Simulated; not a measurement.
# Ba2Mo: a trial structure relaxed, part 2 of 3

Aim: relax Ba2Mo from this start, anti-anatase type (I4_1/amd, No. 141), and see where it ends.

DFT PBE, scalar-relativistic, plane waves, PAW. The steps go on from the part before.

## (4) Full relaxation (candidate A)


input.yaml

```yaml
crystal:
  lattice:
    - [-2.8939442279, 2.8939442279, 7.4635784232]
    - [2.8939442279, -2.8939442279, 7.4635784232]
    - [2.8939442279, 2.8939442279, -7.4635784232]
  atoms:
    - { symbol: Ba, position: [0.2146918069, 0.2146918069, 0.0] }
    - { symbol: Ba, position: [0.9646918069, 0.4646918069, 0.5] }
    - { symbol: Ba, position: [0.5353081931, 0.0353081931, 0.5] }
    - { symbol: Ba, position: [0.7853081931, 0.7853081931, 0.0] }
    - { symbol: Mo, position: [0.0, 0.0, 0.0] }
    - { symbol: Mo, position: [0.75, 0.25, 0.5] }
basis:
  ecutwfc: 420
kpoints:
  mp_grid: { grid: [10, 10, 10] }
hamiltonian:
  xc: pbe
scf:
  occupations: { method: gaussian, width: 0.1 }
output:
  forces: true
  stress: true
  eigenvalues: true
relax:
  adjacent_minimum: "off"
  f_tol: 0.01
  max_steps: 80
  cell: { stress_tol: 0.05 }
```

Run with:

```console
$ dft run input.yaml --threads 1 --pin off --max-ram 2560MiB --backend cpu --events-out ev --progress --plain --runs-dir out
```

The log of the run:

```text
Warning: RAYON_NUM_THREADS=1 ignored (pool sized by the plan → 1); use --threads N
basis.fft_grid_basis auto: the FFT boxes are laid along the combinations [[1, 0, 1], [0, 1, 1], [0, 0, 1]] of the cell's own vectors, 5.788, 5.788 and 8.512 Å long. The dense box has 40×40×60 points. Along the cell's own vectors, as sized, it would have 60×60×60, 2.25 times as many. Of the 16 symmetry operations that the crystal satisfies within crystal.symmetry.tolerance (time reversal apart; of a slab, those that keep its plane) the dense box along the cell's own vectors carries 16, and the one as laid loses 12 of those. basis.fft_grid_basis: typed keeps the cell's own vectors: state it where this run's energies or levels are differenced outside the engine with another run's, or held beside a run that keeps those vectors.
Engine: dft, x86_64-unknown-linux-gnu
Pseudopotentials: kind: paw
Pseudopotential: Ba, paw, valence charge 10, recommended cutoff 420 eV (normal), Ba.paw
Pseudopotential: Mo, paw, valence charge 14, recommended cutoff 420 eV (normal), Mo.paw
Functional definition: PBE
  parameter kappa = 0.804
  parameter beta = 0.06672455060314922
  exchange = pbe_x(kappa = kappa, mu = beta*pi^2/3)
  correlation = pbe_c(beta = beta)
Crystal: 6 atoms, lattice volume = 250.027 Å³
Basis set: ecut = 420 eV, 4913 PW (Γ), FFT grids on a1+a3, a2+a3, a3, exchange–correlation on 80×80×120 points (8 copies of the dense FFT grid, shifted against one another)
Bands: 41, of which v1, the nominal top of the filled ones, is band 34 counted from 1 (33 counted from 0)
Symmetry: 16 space group operations
Space group: I41/amd (ITA 141), of the structure as read, at distance tolerance 6.3e-5 Å
k-points: 102 of 1000
Non-local potential: Ba, projectors of the file, l = 0: 3, l = 1: 2, l = 2: 2, l = 3: 2
Non-local potential: Mo, projectors of the file, l = 0: 3, l = 1: 2, l = 2: 2, l = 3: 1
PAW form: soft (Blöchl's): semilocal exchange-correlation on the pseudo side does not see the compensation charge
PAW one-centre angular grid: Ba, 194 points (default); XC on 64 Gauss nodes
PAW one-centre angular grid: Mo, 590 points (default); XC on 64 Gauss nodes
Initial density: superposition of atomic densities (neutral atoms: chi_scale 0, normalization atom), corrected by the library's trained network
Initial wavefunctions: pseudopotential atomic-orbital guess
Functional: x = pbe(κ = 0.804, μ = 0.2195149727645171), c = pbe(β = 0.06672455060314922)
SCF iter   1: F=—  HF=-33702.011137 eV  |F-HF|=—  |Δ(HF+E_count)|=         —  Δρ=6.27e-3  dr2=1.27e-1  ethr=1.77e-3  ⟨swp⟩=7.7  Hψ=18615  notcnv=0
preconditioner: auto → Kerker (q_TF=auto, 2.196 Å⁻¹)  [metal: Δε(μ)=0.004 eV  Ē_g=8.358 eV  σ=0.100 eV  W_gap=0.02  n_scr=36 (ndim 8)  ℏωp=15.6 eV  f_vac=0.000  D(μ)=10.83/eV (n_scr^D=102)]
SCF iter   2: F=—  HF=-33702.003583 eV  |F-HF|=—  |Δ(HF+E_count)|=   7.55e-3  Δρ=2.66e-3  dr2=2.96e-2  ethr=1.87e-4  ⟨swp⟩=1.0  Hψ=4998  notcnv=0  defer=1
SCF iter   3: F=—  HF=-33702.004090 eV  |F-HF|=—  |Δ(HF+E_count)|=   5.07e-4  Δρ=1.04e-3  dr2=7.34e-3  ethr=4.35e-5  ⟨swp⟩=2.4  Hψ=6526  notcnv=0  defer=1
SCF iter   4: F=—  HF=-33702.005252 eV  |F-HF|=—  |Δ(HF+E_count)|=   1.16e-3  Δρ=3.90e-4  dr2=1.22e-3  ethr=1.08e-5  ⟨swp⟩=2.2  Hψ=5320  notcnv=0  defer=1
SCF iter   5: F=—  HF=-33702.005716 eV  |F-HF|=—  |Δ(HF+E_count)|=   4.64e-4  Δρ=1.81e-4  dr2=2.44e-4  ethr=1.79e-6  ⟨swp⟩=2.1  Hψ=5428  notcnv=0  defer=1
SCF iter   6: F=—  HF=-33702.005774 eV  |F-HF|=—  |Δ(HF+E_count)|=   5.72e-5  Δρ=4.66e-5  dr2=9.00e-6  ethr=3.59e-7  ⟨swp⟩=2.0  Hψ=5580  notcnv=0  defer=1
SCF iter   7: F=—  HF=-33702.005652 eV  |F-HF|=—  |Δ(HF+E_count)|=   1.22e-4  Δρ=1.13e-5  dr2=4.87e-7  ethr=1.32e-8  ⟨swp⟩=2.0  Hψ=7367  notcnv=0  defer=3
SCF iter   8: F=-33702.005652 eV  HF=-33702.005652 eV  |F-HF|=3.32e-8  |Δ(HF+E_count)|=   2.55e-7  Δρ=4.10e-6  dr2=7.76e-8  ethr=1.47e-10  ⟨swp⟩=9.9  Hψ=23269  notcnv=0
SCF 1 converged in 8 iterations: F = -33702.005652 eV  dr2 = 7.76e-8
relax step   1: F+E_penalty+E_count = -33702.00565200 eV  Δ(F+E_penalty+E_count) = +0.000e0 eV  max|allowed force component| = 1.683e-1 eV/Å  Δτ_max = 0.0000 Å  P = +0.250 GPa  Ω = 250.027 Å³  (8 SCF iters, dr2 threshold 1.00e-7 eV, accepted)
Crystal: 6 atoms, lattice volume = 249.437 Å³
Basis set: ecut = 420 eV, 4865 PW (Γ), FFT grids on a1+a3, a2+a3, a3, exchange–correlation on 80×80×120 points (8 copies of the dense FFT grid, shifted against one another)
Initial density: handed on by an earlier stage of this run
Initial wavefunctions: those handed on with the density
iter 1 solved again at ethr=8.29e-4 eV; its pass at ethr=3.10e-3 eV (dr2=5.64e-1 eV) is discarded
SCF iter   1: F=—  HF=-33702.152776 eV  |F-HF|=—  |Δ(HF+E_count)|=         —  Δρ=9.24e-3  dr2=5.69e-1  ethr=8.29e-4  ⟨swp⟩=1.0  Hψ=23219  notcnv=0
preconditioner: auto → LDOS  [metal: Δε(μ)=0.003 eV  Ē_g=8.322 eV  σ=0.100 eV  W_gap=0.02  n_scr=36 (ndim 8)  ℏωp=15.6 eV  f_vac=0.022  D(μ)=11.98/eV (n_scr^D=102)  β→1.0]
SCF iter   2: F=—  HF=-33702.103313 eV  |F-HF|=—  |Δ(HF+E_count)|=   4.95e-2  Δρ=5.51e-3  dr2=6.66e-2  ethr=8.29e-4  ⟨swp⟩=2.1  Hψ=5911  notcnv=0
SCF iter   3: F=—  HF=-33702.095259 eV  |F-HF|=—  |Δ(HF+E_count)|=   8.05e-3  Δρ=2.81e-3  dr2=1.76e-2  ethr=9.79e-5  ⟨swp⟩=2.0  Hψ=7706  notcnv=0
SCF iter   4: F=—  HF=-33702.091359 eV  |F-HF|=—  |Δ(HF+E_count)|=   3.90e-3  Δρ=5.00e-4  dr2=7.71e-4  ethr=2.59e-5  ⟨swp⟩=2.3  Hψ=7157  notcnv=0
SCF iter   5: F=—  HF=-33702.091420 eV  |F-HF|=—  |Δ(HF+E_count)|=   6.09e-5  Δρ=1.22e-4  dr2=3.29e-5  ethr=1.13e-6  ⟨swp⟩=2.0  Hψ=7633  notcnv=0
SCF iter   6: F=—  HF=-33702.091306 eV  |F-HF|=—  |Δ(HF+E_count)|=   1.13e-4  Δρ=2.62e-5  dr2=2.57e-6  ethr=4.83e-8  ⟨swp⟩=2.0  Hψ=7690  notcnv=0
SCF iter   7: F=-33702.091306 eV  HF=-33702.091307 eV  |F-HF|=4.24e-8  |Δ(HF+E_count)|=   2.62e-7  Δρ=5.54e-6  dr2=1.31e-7  ethr=8.82e-10  ⟨swp⟩=9.5  Hψ=23999  notcnv=0
SCF 2 converged in 7 iterations: F = -33702.091306 eV  dr2 = 1.31e-7
relax step   2: F+E_penalty+E_count = -33702.09130647 eV  Δ(F+E_penalty+E_count) = -8.565e-2 eV  max|allowed force component| = 1.726e-1 eV/Å  Δτ_max = 0.1136 Å  P = +0.237 GPa  Ω = 249.437 Å³  energy of the carried Pulay correction = +1.859e-5 eV  (7 SCF iters, dr2 threshold 6.00e-7 eV, accepted)
Crystal: 6 atoms, lattice volume = 250.298 Å³
Basis set: ecut = 420 eV, 4859 PW (Γ), FFT grids on a1+a3, a2+a3, a3, exchange–correlation on 80×80×120 points (8 copies of the dense FFT grid, shifted against one another)
SCF iter   1: F=—  HF=-33702.450865 eV  |F-HF|=—  |Δ(HF+E_count)|=         —  Δρ=1.65e-2  dr2=2.29e0  ethr=3.10e-3  ⟨swp⟩=8.8  Hψ=21839  notcnv=0
preconditioner: auto → LDOS  [metal: Δε(μ)=0.001 eV  Ē_g=8.329 eV  σ=0.100 eV  W_gap=0.01  n_scr=36 (ndim 8)  ℏωp=15.6 eV  f_vac=0.011  D(μ)=12.62/eV (n_scr^D=106)  β→1.0]
SCF iter   2: F=—  HF=-33702.244533 eV  |F-HF|=—  |Δ(HF+E_count)|=   2.06e-1  Δρ=5.12e-3  dr2=4.86e-2  ethr=3.10e-3  ⟨swp⟩=2.4  Hψ=5600  notcnv=0  defer=36
preconditioner: auto → Kerker (q_TF=auto, 2.196 Å⁻¹)  [metal: Δε(μ)=0.001 eV  Ē_g=8.316 eV  σ=0.100 eV  W_gap=0.01  n_scr=36 (ndim 8)  ℏωp=15.6 eV  f_vac=0.003  D(μ)=12.98/eV (n_scr^D=114)  β→0.5]
SCF iter   3: F=—  HF=-33702.242658 eV  |F-HF|=—  |Δ(HF+E_count)|=   1.87e-3  Δρ=2.64e-3  dr2=3.07e-2  ethr=7.14e-5  ⟨swp⟩=2.3  Hψ=8022  notcnv=0  defer=50
SCF iter   4: F=—  HF=-33702.241230 eV  |F-HF|=—  |Δ(HF+E_count)|=   1.43e-3  Δρ=6.72e-4  dr2=1.41e-3  ethr=4.52e-5  ⟨swp⟩=2.0  Hψ=7308  notcnv=0  defer=50
SCF iter   5: F=—  HF=-33702.241520 eV  |F-HF|=—  |Δ(HF+E_count)|=   2.90e-4  Δρ=1.48e-4  dr2=8.24e-5  ethr=2.07e-6  ⟨swp⟩=2.0  Hψ=7598  notcnv=0  defer=50
SCF iter   6: F=—  HF=-33702.241418 eV  |F-HF|=—  |Δ(HF+E_count)|=   1.02e-4  Δρ=3.54e-5  dr2=6.55e-6  ethr=1.21e-7  ⟨swp⟩=2.0  Hψ=7679  notcnv=0  defer=50
SCF iter   7: F=—  HF=-33702.241420 eV  |F-HF|=—  |Δ(HF+E_count)|=   2.79e-6  Δρ=1.30e-5  dr2=9.27e-7  ethr=8.82e-10  ⟨swp⟩=12.5  Hψ=28442  notcnv=0
SCF iter   8: F=-33702.241421 eV  HF=-33702.241421 eV  |F-HF|=5.64e-8  |Δ(HF+E_count)|=   2.96e-7  Δρ=5.11e-6  dr2=1.59e-7  ethr=8.82e-10  ⟨swp⟩=5.4  Hψ=18900  notcnv=0
SCF 3 converged in 8 iterations: F = -33702.241421 eV  dr2 = 1.59e-7
relax step   3: F+E_penalty+E_count = -33702.24142053 eV  Δ(F+E_penalty+E_count) = -1.501e-1 eV  max|allowed force component| = 1.151e-1 eV/Å  Δτ_max = 0.1949 Å  P = -0.128 GPa  Ω = 250.298 Å³  energy of the carried Pulay correction = -8.506e-6 eV  (8 SCF iters, dr2 threshold 6.00e-7 eV, accepted)
[... 14 lines left out ...]
relax step   4: F+E_penalty+E_count = -33702.35801152 eV  Δ(F+E_penalty+E_count) = -1.166e-1 eV  max|allowed force component| = 5.801e-2 eV/Å  Δτ_max = 0.1997 Å  P = -0.214 GPa  Ω = 244.586 Å³  energy of the carried Pulay correction = +1.729e-4 eV  (10 SCF iters, dr2 threshold 6.00e-7 eV, accepted)
[... 12 lines left out ...]
relax step   5: F+E_penalty+E_count = -33702.41050409 eV  Δ(F+E_penalty+E_count) = -5.249e-2 eV  max|allowed force component| = 7.454e-3 eV/Å  Δτ_max = 0.1908 Å  P = -0.160 GPa  Ω = 234.653 Å³  energy of the carried Pulay correction = +4.986e-4 eV  (8 SCF iters, dr2 threshold 6.00e-7 eV, accepted)
[... 13 lines left out ...]
relax step   6: F+E_penalty+E_count = -33702.41337385 eV  Δ(F+E_penalty+E_count) = -2.870e-3 eV  max|allowed force component| = 3.035e-3 eV/Å  Δτ_max = 0.0506 Å  P = +0.038 GPa  Ω = 229.606 Å³  energy of the carried Pulay correction = +6.693e-4 eV  (8 SCF iters, dr2 threshold 6.78e-8 eV, accepted)
[... 12 lines left out ...]
relax step   7: F+E_penalty+E_count = -33702.41360867 eV  Δ(F+E_penalty+E_count) = -2.348e-4 eV  max|allowed force component| = 1.404e-3 eV/Å  Δτ_max = 0.0023 Å  P = -0.006 GPa  Ω = 230.169 Å³  energy of the carried Pulay correction = +6.501e-4 eV  (6 SCF iters, dr2 threshold 1.09e-8 eV, accepted)
Basis set: ecut = 420 eV, 4493 PW (Γ), FFT grids on a1+a3, a2+a3, a3, exchange–correlation on 90×90×108 points (8 copies of the dense FFT grid, shifted against one another)
Initial wavefunctions: pseudopotential atomic-orbital guess (no wavefunctions were taken with the density)
iter 1 solved again at ethr=1.30e-6 eV; its pass at ethr=3.10e-3 eV (dr2=8.87e-4 eV) is discarded
SCF iter   1: F=—  HF=-33702.413208 eV  |F-HF|=—  |Δ(HF+E_count)|=         —  Δρ=1.06e-4  dr2=2.60e-6  ethr=1.30e-6  ⟨swp⟩=3.5  Hψ=29886  notcnv=0
eigensolver tolerance schedule: the retry pair's looser diagonalisation over-reported the residual by 340.07 of it (diagonalisation noise at 0.17 of the residual, at the tolerance the schedule requests for it); recorded, not acted on — ethr = c·dr2/N_el stays at c = 1.0e-1
preconditioner: auto → Kerker (q_TF=auto, 2.227 Å⁻¹)  [metal: Δε(μ)=0.001 eV  Ē_g=8.298 eV  σ=0.100 eV  W_gap=0.01  n_scr=36 (ndim 8)  ℏωp=16.2 eV  f_vac=0.000  D(μ)=14.51/eV (n_scr^D=138)]
SCF iter   2: F=—  HF=-33702.413147 eV  |F-HF|=—  |Δ(HF+E_count)|=   6.14e-5  Δρ=5.27e-5  dr2=5.90e-7  ethr=3.83e-9  ⟨swp⟩=2.8  Hψ=8011  notcnv=0
SCF iter   3: F=—  HF=-33702.413164 eV  |F-HF|=—  |Δ(HF+E_count)|=   1.75e-5  Δρ=7.46e-6  dr2=1.84e-8  ethr=8.68e-10  ⟨swp⟩=2.0  Hψ=7629  notcnv=0
SCF iter   4: F=—  HF=-33702.413165 eV  |F-HF|=—  |Δ(HF+E_count)|=   2.52e-7  Δρ=7.83e-7  dr2=9.34e-10  ethr=2.70e-11  ⟨swp⟩=2.0  Hψ=7734  notcnv=0
SCF iter   5: F=—  HF=-33702.413165 eV  |F-HF|=—  |Δ(HF+E_count)|=  4.37e-10  Δρ=2.07e-7  dr2=1.96e-10  ethr=1.37e-12  ⟨swp⟩=2.5  Hψ=7191  notcnv=0
SCF iter   6: F=-33702.413165 eV  HF=-33702.413165 eV  |F-HF|=7.28e-12  |Δ(HF+E_count)|=  2.91e-11  Δρ=5.68e-8  dr2=2.33e-11  ethr=1.00e-12  ⟨swp⟩=6.9  Hψ=18575  notcnv=0
SCF 8 converged in 6 iterations: F = -33702.413165 eV  dr2 = 2.33e-11
relax step   8: F+E_penalty+E_count = -33702.41316455 eV  Δ(F+E_penalty+E_count) = +4.441e-4 eV  max|allowed force component| = 1.461e-3 eV/Å  Δτ_max = 0.0000 Å  P = -0.006 GPa  Ω = 230.169 Å³  stress off target by 2.13e-2 GPa  SCF on the basis re-selected at this cell (its energy is not comparable with the rows above)  (6 SCF iters)
basis re-selected at this cell: Δ(F+E_penalty+E_count) = +4.441e-4 eV, ΔP = -0.000 GPa vs the last step (what re-selecting the basis moved, of the pressure what is left beyond the Pulay correction that the steps carried, after the strain that the cell walked since its last selection, with what the two solves' SCF thresholds leave and, on support functions, any second-order correction that the steps lacked; it is no measure of the basis error at this ecutwfc). The dense FFT grid was sized anew with the basis: this SCF ran on 45×45×54 points, the steps before it on 40×40×60, so part of this shift can come from that change (see relax.cell in the input reference). This SCF's stress stands 2.13e-2 GPa from its target on what of the cell is left free (relax.cell.stress_tol is 5.00e-2 GPa) and its largest allowed force component is 1.46e-3 eV/Å (relax.f_tol is 1.00e-2 eV/Å): within both
SCF converged after 6 iterations
Free energy (F): -33702.413165 eV
Harris-Foulkes:  -33702.413165 eV  (|F-HF|=7.28e-12)
Internal energy: -33702.340617 eV  (E = F + TS)
E sigma→0 (E₀):  -33702.376891 eV
Entropy (-TS):   -0.072548 eV (-12.091 meV/atom)
Fermi energy:    8.999635 eV
--- Per-component energies (eV) ---
  E_band       = -585.708268
  E_kinetic    = 1560.609941
  E_local      = -4577.291759  (includes V_loc(G=0)·N_el)
  E_nonlocal   = 527.406607
  E_hartree    = 1666.650483
  E_xc         = -1033.652424
  E_vxc        = -993.749220  (∫ρ·V_xc dr)
  E_paw        = -27310.225845  (= ΣΔE_a)
  E_vpaw       = -435.985089  (= ΣTr[D̂ρ^β])
  E_aug_tail   = 0.000084  (compensation charges beyond the density's cutoff)
  E_ewald      = -4535.837705
  E_smearing   = -0.072548  (= −TS)
  E_closure    = 0.000000  (closes the sum)
  Σ components = -33702.413165   (vs F -33702.413165, Δ=0.00e0)
--- Forces (eV/Å), atoms counted from 1 ---
  atom   1  Ba     0.00000000    -0.00000000    -0.00146069
  atom   2  Ba    -0.00000000     0.00000000    -0.00146069
  atom   3  Ba    -0.00000000    -0.00000000     0.00146069
  atom   4  Ba    -0.00000000    -0.00000000     0.00146069
  atom   5  Mo     0.00000000    -0.00000000     0.00000000
  atom   6  Mo     0.00000000    -0.00000000     0.00000000
  max |Σ_I F_I| component: 4.99e-18 eV/Å
--- Stress (GPa, compression-positive) ---
        0.001371      -0.000000      -0.000000
       -0.000000       0.001371      -0.000000
       -0.000000      -0.000000      -0.021283
  P = ⅓ Tr σ = -0.0062 GPa (-0.062 kbar)
--- Band table (eV; the first three rows and the last of 102) ---
  k-point 0: bands = ["-51.0783", "-51.0780", "-25.2797", "-25.2741", "-25.2086", "-25.2086", "-25.2063", "-25.2063", "-18.6382", "-18.5520", "-18.5507", "-18.5386", "-4.2068", "-4.1158", "-4.1158", "-4.0734", "-4.0734", "-3.8517", "-3.8508", "-3.8206", "-3.8206", "-3.6220", "-3.6220", "-3.5879", "6.1314", "7.2511", "7.7819", "7.9154", "7.9154", "8.0933", "8.1275", "8.1833", "8.3311", "8.5099", "8.5099", "8.8741", "9.2750", "9.5425", "10.6665", "10.9310", "10.9310"]
  k-point 1: bands = ["-51.0783", "-51.0780", "-25.2795", "-25.2743", "-25.2089", "-25.2089", "-25.2068", "-25.2067", "-18.6320", "-18.5509", "-18.5500", "-18.5394", "-4.1945", "-4.1514", "-4.1165", "-4.0854", "-4.0436", "-3.8693", "-3.8283", "-3.8257", "-3.8239", "-3.6759", "-3.6307", "-3.5999", "6.2826", "7.3553", "7.8354", "7.9152", "8.0880", "8.1428", "8.1624", "8.2377", "8.4145", "8.5688", "8.6207", "8.9340", "9.3558", "9.5447", "10.4011", "10.6052", "10.9968"]
  k-point 2: bands = ["-51.0783", "-51.0780", "-25.2792", "-25.2747", "-25.2097", "-25.2096", "-25.2079", "-25.2078", "-18.6151", "-18.5514", "-18.5452", "-18.5416", "-4.2254", "-4.2031", "-4.1543", "-4.0043", "-3.9842", "-3.9707", "-3.8460", "-3.8314", "-3.7867", "-3.7605", "-3.6524", "-3.6350", "6.6929", "7.6310", "7.9255", "8.0064", "8.2473", "8.2782", "8.4131", "8.5629", "8.6462", "8.7622", "8.8738", "9.0326", "9.5932", "9.6278", "9.8650", "10.0893", "11.1360"]
  k-point 101: bands = ["-51.0782", "-51.0782", "-25.2769", "-25.2769", "-25.2091", "-25.2091", "-25.2058", "-25.2058", "-18.5986", "-18.5986", "-18.5413", "-18.5413", "-4.2622", "-4.2622", "-3.9640", "-3.9640", "-3.8922", "-3.8922", "-3.7971", "-3.7971", "-3.7490", "-3.7490", "-3.7214", "-3.7214", "7.2015", "7.2015", "7.3255", "7.3255", "7.6729", "7.6729", "8.1877", "8.1877", "8.2904", "8.2904", "8.8984", "8.8984", "9.2294", "9.2294", "11.2004", "11.2004", "11.2996"]
--- Relaxed structure (7 steps of the walk, 7 accepted, 1 SCFs on fresh bases) ---
  F+E_penalty+E_count = -33702.41316455 eV   max|allowed force component| = 1.461e-3 eV/Å   (the final SCF, on the basis selected at the relaxed cell)
  cell:  # Å, volume = 230.1688 Å³
    - [-3.011564099447534, 3.011564099447534, 6.344569430682577]
    - [3.011564099447534, -3.011564099447534, 6.344569430682577]
    - [3.011564099447534, 3.011564099447534, -6.344569430682577]
  atoms:
    - { symbol: Ba, position: [0.2647560491405792, 0.2647560491405792, -1.607232877953348e-34] }
    - { symbol: Ba, position: [1.0147560491405794, 0.5147560491405792, 0.5000000000000001] }
    - { symbol: Ba, position: [0.48524395085942085, -0.014756049140579158, 0.5] }
    - { symbol: Ba, position: [0.7352439508594211, 0.7352439508594211, 1.058705933050668e-34] }
    - { symbol: Mo, position: [4.0674404566085237e-19, 4.0674404566085247e-19, 2.0363713147294332e-36] }
    - { symbol: Mo, position: [0.7499999999999999, 0.25000000000000006, 0.49999999999999994] }
```

It took 5.4 min on 1 thread of Intel Xeon 6975P-C (Granite Rapids), shared host; peak memory 1 GiB.

The steps of the relaxation:

| step | E - E(step 1) (eV/cell) | largest force component (eV/Å) | pressure (GPa) | volume (Å³) |
| --- | --- | --- | --- | --- |
| 1 | 0.0000 | 0.1683 | 0.25 | 250.03 |
| 2 | -0.0857 | 0.1726 | 0.24 | 249.44 |
| 3 | -0.2358 | 0.1151 | -0.13 | 250.30 |
| 4 | -0.3524 | 0.0580 | -0.21 | 244.59 |
| 5 | -0.4049 | 0.0075 | -0.16 | 234.65 |
| 6 | -0.4077 | 0.0030 | 0.04 | 229.61 |
| 7 | -0.4080 | 0.0014 | -0.01 | 230.17 |
| 8 | -0.4075 | 0.0015 | -0.01 | 230.17 |

Step 1 is the start. Step 8 repeats the geometry before it on a plane-wave basis chosen anew for that cell, so its energy need not be comparable with the rows above.

Lengths and angles in the start's conventional setting:

|  | before | after | change |
| --- | --- | --- | --- |
| a (Å) | 5.788 | 6.023 | +4.1 % |
| b (Å) | 5.788 | 6.023 | +4.1 % |
| c (Å) | 14.927 | 12.689 | -15.0 % |
| volume (Å³/atom) | 41.67 | 38.36 | -7.9 % |
| shortest distance (Å) | 2.942 | 3.017 | +2.6 % |
| space group (0.01 Å) | I4_1/amd | I4_1/amd | same |

Forces and stress were held to the start's 16 operations: a distortion of lower symmetry was not tested.

## (5) Second relaxation (candidate A)

input.yaml

```yaml
crystal:
  lattice:
    - [-3.0115640994, 3.0115640994, 6.3445694307]
    - [3.0115640994, -3.0115640994, 6.3445694307]
    - [3.0115640994, 3.0115640994, -6.3445694307]
  atoms:
    - { symbol: Ba, position: [0.2647560491, 0.2647560491, 0.0] }
    - { symbol: Ba, position: [1.0147560491, 0.5147560491, 0.5] }
    - { symbol: Ba, position: [0.4852439509, -0.0147560491, 0.5] }
    - { symbol: Ba, position: [0.7352439509, 0.7352439509, 0.0] }
    - { symbol: Mo, position: [0.0, 0.0, 0.0] }
    - { symbol: Mo, position: [0.75, 0.25, 0.5] }
basis:
  ecutwfc: 420
kpoints:
  mp_grid: { grid: [10, 10, 10] }
hamiltonian:
  xc: pbe
scf:
  occupations: { method: gaussian, width: 0.1 }
output:
  forces: true
  stress: true
  eigenvalues: true
relax:
  adjacent_minimum: "off"
  f_tol: 0.01
  max_steps: 80
  cell: { stress_tol: 0.05 }
```

Run with:

```console
$ dft run input.yaml --threads 1 --pin off --max-ram 2560MiB --backend cpu --events-out ev --progress --plain --runs-dir out
```

The log of the run, shortened:

```text
Warning: RAYON_NUM_THREADS=1 ignored (pool sized by the plan → 1); use --threads N
[...]
Pseudopotentials: kind: paw
Pseudopotential: Ba, paw, valence charge 10, recommended cutoff 420 eV (normal), Ba.paw
Pseudopotential: Mo, paw, valence charge 14, recommended cutoff 420 eV (normal), Mo.paw
Functional definition: PBE
[...]
Crystal: 6 atoms, lattice volume = 230.169 Å³
[...]
    - [-3.0115640994, 3.0115640994, 6.3445694307]
    - [3.0115640994, -3.0115640994, 6.3445694307]
    - [3.0115640994, 3.0115640994, -6.3445694307]
  atoms:
    - { symbol: Ba, position: [0.2647560491, 0.2647560491, 0.0] }
    - { symbol: Ba, position: [1.0147560491, 0.5147560491000001, 0.49999999999999994] }
    - { symbol: Ba, position: [0.48524395089999994, -0.014756049100000035, 0.5] }
    - { symbol: Ba, position: [0.7352439509000002, 0.7352439509000002, 0.0] }
    - { symbol: Mo, position: [0.0, 0.0, 0.0] }
    - { symbol: Mo, position: [0.75, 0.25000000000000006, 0.5] }
```

It took 87 s on 1 thread of Intel Xeon 6975P-C (Granite Rapids), shared host; peak memory 1 GiB.

Step by step:

| step | energy from step 1 (eV/cell) | largest force component (eV/Å) | pressure (GPa) | volume (Å³) |
| --- | --- | --- | --- | --- |
| 1 | 0.0000 | 0.0014 | -0.01 | 230.17 |
| 2 | 0.0000 | 0.0015 | -0.01 | 230.17 |

Step 1 is the start. Step 2 repeats the geometry before it on a plane-wave basis chosen anew for that cell, so its energy need not be comparable with the rows above.

Lengths and angles in the start's conventional setting:

|  | before | after | change |
| --- | --- | --- | --- |
| a (Å) | 6.023 | 6.023 | 0.0 % |
| b (Å) | 6.023 | 6.023 | 0.0 % |
| c (Å) | 12.689 | 12.689 | 0.0 % |
| volume (Å³/atom) | 38.36 | 38.36 | 0.0 % |
| shortest distance (Å) | 3.017 | 3.017 | 0.0 % |
| space group (0.01 Å) | I4_1/amd | I4_1/amd | same |

The run keeps the 16 symmetry operations of the start, so it could not have lowered the symmetry.

(Continued in part 3 of 3.)
